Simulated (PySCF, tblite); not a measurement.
# C₃H₁₀GeS: geometry, infrared bands and NMR shifts

Wanted: the infrared bands and NMR shifts of C₃H₁₀GeS (`CCC[S][GeH3]`), by calculation.

The runs use tblite 0.8.0 and PySCF 2.14.0, with density-fitted response routines of our own; the level of theory stands in each step. All values are computed, except where a source is named. Atoms count from 0, in the outputs and in this text.

## (1) Starting geometry

15 atoms, charge 0, multiplicity 1; geometry from: force field or distance geometry start.

Bonds of the start (Å): C0–C1 1.52, C1–C2 1.50, C2–S3 1.81, S3–Ge4 2.24, C0–H5 1.12, C0–H6 1.09, C0–H7 1.11, C1–H8 1.11, C1–H9 1.13, C2–H10 1.11, C2–H11 1.12, Ge4–H12 1.57, Ge4–H13 1.58, Ge4–H14 1.54.

## (2) Optimising the geometry with GFN2-xTB

Job settings and geometry (Å):

```
{"job": {"kind": "relax", "xc": "GFN2-xTB", "basis": "xTB"}, "charge": 0, "multiplicity": 1}
C     -1.929900    -0.405500     0.239500
C     -0.927300     0.680000    -0.110300
C     -0.072200     0.334600    -1.287000
S      0.824700    -1.189600    -0.915500
Ge     2.333200    -0.865100     0.704200
H     -2.447700    -0.097900     1.184800
H     -1.387100    -1.325900     0.444100
H     -2.686200    -0.549700    -0.564800
H     -1.503900     1.615600    -0.239300
H     -0.241600     0.839600     0.767300
H      0.615700     1.188400    -1.433900
H     -0.691800     0.147300    -2.195300
H      2.430400     0.650400     1.114700
H      3.751000    -1.416400     0.278100
H      1.928300    -1.609100     1.991600
```

Command:

```bash
$ OMP_NUM_THREADS=1 python probes_run.py task.json out
```

One launch serves the whole session: the jobs run in the order shown.

What it wrote:

```text
step      E/eV     max force
  0    -454.42863    1.479
  1    -454.53966    0.781
  2    -454.61038    0.635
  3    -454.64668    0.567
  4    -454.67569    0.488
  5    -454.69566    0.366
  6    -454.70910    0.230
  7    -454.71653    0.236
  8    -454.72480    0.238
  9    -454.73088    0.194
 10    -454.73419    0.129
 11    -454.73627    0.117
 12    -454.73870    0.140
 13    -454.74162    0.150
 14    -454.74421    0.152
 15    -454.74584    0.090
 16    -454.74695    0.082
 17    -454.74822    0.127
 18    -454.74996    0.169
 19    -454.75204    0.165
 20    -454.75415    0.125
 21    -454.75625    0.124
 22    -454.75854    0.172
 23    -454.76091    0.184
 24    -454.76282    0.115
 25    -454.76418    0.079
 26    -454.76535    0.097
 27    -454.76671    0.131
 28    -454.76824    0.125
 29    -454.76945    0.082
 30    -454.77020    0.056
 31    -454.77076    0.072
 32    -454.77134    0.077
 33    -454.77196    0.076
 34    -454.77254    0.049
 35    -454.77308    0.064
 36    -454.77372    0.094
 37    -454.77452    0.095
 38    -454.77537    0.075
 39    -454.77606    0.062
 40    -454.77660    0.068
 41    -454.77714    0.069
 42    -454.77782    0.082
 43    -454.77863    0.064
 44    -454.77945    0.063
 45    -454.78031    0.068
 46    -454.78127    0.100
 47    -454.78242    0.115
 48    -454.78390    0.103
 49    -454.78573    0.096
 50    -454.78767    0.092
 51    -454.78929    0.104
 52    -454.79040    0.087
 53    -454.79113    0.065
 54    -454.79175    0.063
 55    -454.79229    0.065
 56    -454.79269    0.059
 57    -454.79300    0.043
 58    -454.79314    0.056
 59    -454.79354    0.054
 60    -454.79383    0.044
 61    -454.79425    0.040
 62    -454.79445    0.037
 63    -454.79480    0.052
 64    -454.79513    0.051
 65    -454.79546    0.034
 66    -454.79565    0.028
 67    -454.79580    0.028
 68    -454.79594    0.034
 69    -454.79610    0.032
 70    -454.79623    0.021
 71    -454.79633    0.021
 72    -454.79641    0.020
 73    -454.79648    0.020
 74    -454.79654    0.022
 75    -454.79661    0.020
 76    -454.79668    0.020
 77    -454.79676    0.022
 78    -454.79683    0.020
 79    -454.79690    0.018
 80    -454.79696    0.016
 81    -454.79701    0.016
 82    -454.79704    0.013
 83    -454.79707    0.015
 84    -454.79710    0.017
 85    -454.79712    0.011
 86    -454.79714    0.008
```

The steps of the relaxation: (not every step is listed)

| step | energy from step 0 (eV) | largest force (eV/Å) |
| --- | --- | --- |
| 0 | 0.0000 | 1.4793 |
| 1 | -0.1110 | 0.7813 |
| 2 | -0.1818 | 0.6346 |
| 3 | -0.2181 | 0.5673 |
| 4 | -0.2471 | 0.4878 |
| 5 | -0.2670 | 0.3661 |
| 6 | -0.2805 | 0.2302 |
| 7 | -0.2879 | 0.2357 |
| 8 | -0.2962 | 0.2383 |
| 15 | -0.3172 | 0.0902 |
| 22 | -0.3299 | 0.1723 |
| 29 | -0.3408 | 0.0820 |
| 36 | -0.3451 | 0.0939 |
| 43 | -0.3500 | 0.0638 |
| 50 | -0.3590 | 0.0923 |
| 57 | -0.3644 | 0.0431 |
| 64 | -0.3665 | 0.0514 |
| 71 | -0.3677 | 0.0214 |
| 78 | -0.3682 | 0.0197 |
| 81 | -0.3684 | 0.0160 |
| 82 | -0.3684 | 0.0127 |
| 83 | -0.3684 | 0.0148 |
| 84 | -0.3685 | 0.0171 |
| 85 | -0.3685 | 0.0111 |
| 86 | -0.3685 | 0.0085 |

Close pairs (by a distance rule), those that changed most:

| bond | before (Å) | after (Å) | change (Å) |
| --- | --- | --- | --- |
| Ge4–H13 | 1.580 | 1.494 | -0.086 |
| Ge4–H12 | 1.573 | 1.504 | -0.069 |
| S3–Ge4 | 2.237 | 2.198 | -0.040 |
| Ge4–H14 | 1.541 | 1.506 | -0.035 |
| C0–H5 | 1.121 | 1.087 | -0.034 |
| C1–H9 | 1.125 | 1.097 | -0.029 |
| C2–S3 | 1.807 | 1.835 | +0.028 |
| C2–H11 | 1.115 | 1.089 | -0.026 |

The next job starts from the end point, and lists it.

## (3) Vibrational analysis with GFN2-xTB

Job settings and geometry (Å):

```
{"job": {"kind": "ir", "xc": "GFN2-xTB", "basis": "xTB"}, "charge": 0, "multiplicity": 1}
C     -1.941377    -0.478644     0.246800
C     -0.892152     0.605763     0.050270
C     -0.022216     0.359551    -1.170693
S      0.946914    -1.196421    -1.091226
Ge     2.279569    -0.758145     0.600227
H     -2.534440    -0.277222     1.135273
H     -1.463890    -1.449713     0.359809
H     -2.607770    -0.523320    -0.611968
H     -1.382933     1.574965    -0.076819
H     -0.253860     0.668258     0.939748
H      0.681765     1.179295    -1.319631
H     -0.633152     0.250916    -2.066154
H      2.729026     0.676227     0.536366
H      3.463882    -1.664101     0.506005
H      1.626220    -0.970730     1.940080
```

What it wrote:

```text
mode    cm-1     km/mol
  1      35.4      0.64
  2     111.4      0.20
  3     148.1      1.00
  4     150.1      0.28
  5     206.6      1.24
  6     297.5      0.24
  7     394.4     21.94
  8     420.1      9.24
  9     488.9     67.55
 10     509.4     59.18
 11     663.3      0.31
 12     754.0    544.77
 13     809.3     33.56
 14     828.6    133.84
 15     850.7    101.20
 16     869.9     31.32
 17     937.6      5.09
 18    1054.2      2.37
 19    1067.6      3.32
 20    1118.2      0.41
 21    1197.6      1.04
 22    1237.2      1.75
 23    1270.5     15.33
 24    1336.6      2.49
 25    1415.4      9.96
 26    1444.4      1.10
 27    1475.0      1.54
 28    1495.5      3.52
 29    1499.0      3.21
 30    1910.9    124.90
 31    1980.3    470.10
 32    2059.4    391.18
 33    2918.0     45.58
 34    2956.5     21.84
 35    2964.6     30.42
 36    3001.4     11.41
 37    3033.0     36.36
 38    3036.0     26.95
 39    3043.6     27.65
```

The strongest bands and the atoms that carry them (share of the mass-weighted mode):

| cm⁻¹ | km/mol | atoms |
| --- | --- | --- |
| 489 | 67.5 | H14 46 %, H12 37 % |
| 509 | 59.2 | H13 46 %, H12 19 %, H14 17 % |
| 754 | 544.8 | H12 38 %, H13 35 %, H14 24 % |
| 829 | 133.8 | H13 37 %, H12 35 %, H14 16 % |
| 851 | 101.2 | H14 44 %, H12 22 %, H13 16 % |
| 1911 | 124.9 | H14 48 %, H12 41 %, H13 11 % |
| 1980 | 470.1 | H12 50 %, H14 48 % |
| 2059 | 391.2 | H13 87 % |

## (4) Shielding tensors: PBE0/pcSseg-1

Settings changed since step 3:

```diff
@@ -1,2 +1,2 @@
-{"job": {"kind": "ir", "xc": "GFN2-xTB", "basis": "xTB"}, "charge": 0, "multiplicity": 1}
+{"job": {"kind": "nmr", "xc": "PBE0", "basis": "pcSseg-1"}, "charge": 0, "multiplicity": 1}
 C     -1.941377    -0.478644     0.246800
```

With the program's defaults for keys left out, this is: GIAO PBE0/pcSseg-1 NMR shielding, non-relativistic, gas phase.

What it wrote:

```text
coarse grid: 53992 points
cycle   1  E = -2594.6714869586  dE = -3.971e-01  |g| = 8.954e-01  |ddm| = 3.414e+00
cycle   2  E = -2594.6453588272  dE =  2.613e-02  |g| = 9.224e-01  |ddm| = 1.039e+00
cycle   3  E = -2594.7379550911  dE = -9.260e-02  |g| = 8.882e-02  |ddm| = 6.642e-01
cycle   4  E = -2594.7393031224  dE = -1.348e-03  |g| = 2.609e-02  |ddm| = 1.202e-01
cycle   5  E = -2594.7395012322  dE = -1.981e-04  |g| = 5.540e-03  |ddm| = 3.635e-02
cycle   6  E = -2594.7395082916  dE = -7.059e-06  |g| = 1.509e-03  |ddm| = 5.277e-03
final grid: 112128 points
cycle   7  E = -2594.7395624511  dE =  2.343e-07  |g| = 1.833e-03  |ddm| = 3.699e-03
cycle   8  E = -2594.7395617960  dE =  6.551e-07  |g| = 2.435e-03  |ddm| = 4.277e-03
cycle   9  E = -2594.7395633325  dE = -1.537e-06  |g| = 1.725e-04  |ddm| = 2.442e-03
cycle  10  E = -2594.7395633392  dE = -6.688e-09  |g| = 2.011e-05  |ddm| = 2.012e-04
cycle  11  E = -2594.7395633393  dE = -8.913e-11  |g| = 4.107e-06  |ddm| = 2.165e-05
converged SCF energy = -2594.7395633393

GIAO shielding tensors (ppm)
atom      isotropic    diamagn.    paramagn.     s11        s22        s33       span
  0 C      174.028     247.232     -73.204    159.611    174.909    187.564     27.953
  1 C      159.234     248.619     -89.385    153.185    155.176    169.339     16.154
  2 C      147.254     250.454    -103.199    128.902    152.890    159.971     31.069
  3 S      697.938    1057.506    -359.569    536.275    647.305    910.233    373.958
  4 Ge    1501.126    2757.092   -1255.966   1363.503   1467.656   1672.220    308.717
  5 H       30.697      29.064       1.633     26.082     27.633     38.377     12.294
  6 H       29.710      30.127      -0.417     24.027     31.775     33.329      9.302
  7 H       31.195      29.571       1.624     26.834     28.343     38.409     11.575
  8 H       29.984      30.931      -0.947     24.546     28.053     37.353     12.807
  9 H       30.363      32.746      -2.384     25.092     31.492     34.504      9.412
 10 H       28.840      31.622      -2.782     22.566     28.274     35.681     13.115
 11 H       29.340      31.111      -1.771     23.433     27.594     36.993     13.561
 12 H       27.515      29.535      -2.020     20.982     22.802     38.763     17.781
 13 H       27.501      28.629      -1.128     20.572     21.935     39.995     19.423
 14 H       27.171      29.530      -2.359     19.658     23.256     38.599     18.941
```

Run time: 22 s. Hardware: 1 thread of Arm Neoverse V2, shared host; peak memory 0.71 GiB.

Shifts follow as δ = σ(reference) − σ, with reference shieldings (ppm) from runs at the same level and on the same kind of geometry: ¹H TMS 31.72, ¹³C TMS 186.9, ³³S CS2 504, ⁷³Ge GeMe4 1331. The references are single molecules in the gas phase. Atoms listed in one row are averaged.

| atoms | environment | σ (ppm) | δ (ppm) |
| --- | --- | --- | --- |
| C2 | sp3 CH2 bonded to S | 147.3 | 39.7 |
| C1 | sp3 CH2 | 159.2 | 27.7 |
| C0 | methyl carbon | 174.0 | 12.9 |
| H12, H13, H14 | hydrogen on a germanium bonded to S | 27.40 | 4.32 |
| H10, H11 | hydrogen on an sp3 CH2 bonded to S | 29.09 | 2.63 |
| H8, H9 | hydrogen on an sp3 CH2 | 30.17 | 1.54 |
| H5, H6, H7 | hydrogen on a methyl carbon | 30.53 | 1.18 |
| S3 | sulfur bonded to C, Ge | 698 | -194 |
| Ge4 | germanium bonded to S, 3 H | 1501 | -170 |

Charges from the same density, by scheme (e):

| atoms | Mulliken | IAO | Hirshfeld | ESP fit |
| --- | --- | --- | --- | --- |
| C0 | -0.27 | -0.42 | -0.12 | -0.28 |
| C1 | -0.28 | -0.25 | -0.07 | 0.26 |
| C2 | -0.33 | -0.32 | -0.07 | -0.41 |
| S3 | -0.21 | -0.17 | -0.09 | -0.24 |
| Ge4 | 0.14 | 0.42 | 0.28 | 0.22 |

Mayer bond orders: C0–C1 1.05, C1–C2 1.01, C2–S3 0.99, S3–Ge4 1.01.

## (5) Outcome

| quantity | value |
| --- | --- |
| strongest single infrared mode (GFN2-xTB) | 754 cm⁻¹, 545 km/mol |
| zero-point energy (GFN2-xTB) | 72.9 kcal/mol |
| ¹³C shifts against TMS (PBE0/pcSseg-1) | 39.7, 27.7, 12.9 ppm |
| ¹H shifts against TMS (PBE0/pcSseg-1, means over atoms taken as alike) | 4.32, 2.63, 1.54, 1.18 ppm |
| ³³S shifts against CS2 (PBE0/pcSseg-1) | -194 ppm |
| ⁷³Ge shifts against GeMe4 (PBE0/pcSseg-1) | -170 ppm |

In words: Relaxing lowered the energy by 0.369 eV in 86 steps; the close pair that moved most is Ge4–H13, from 1.580 to 1.494 Å. All 39 modes are real, so the xTB geometry is a minimum. The strongest single mode, at 754 cm⁻¹, moves mainly H12 and H13. GFN2-xTB is a fitted tight-binding method: band positions and strengths are rough. Its intensities can rank the bands wrongly. At PBE0/pcSseg-1: The largest span, 374 ppm, is at S3, where the paramagnetic term is -360 ppm. Spin-orbit coupling is left out, which matters for shieldings and couplings at and beside the heavy atoms.
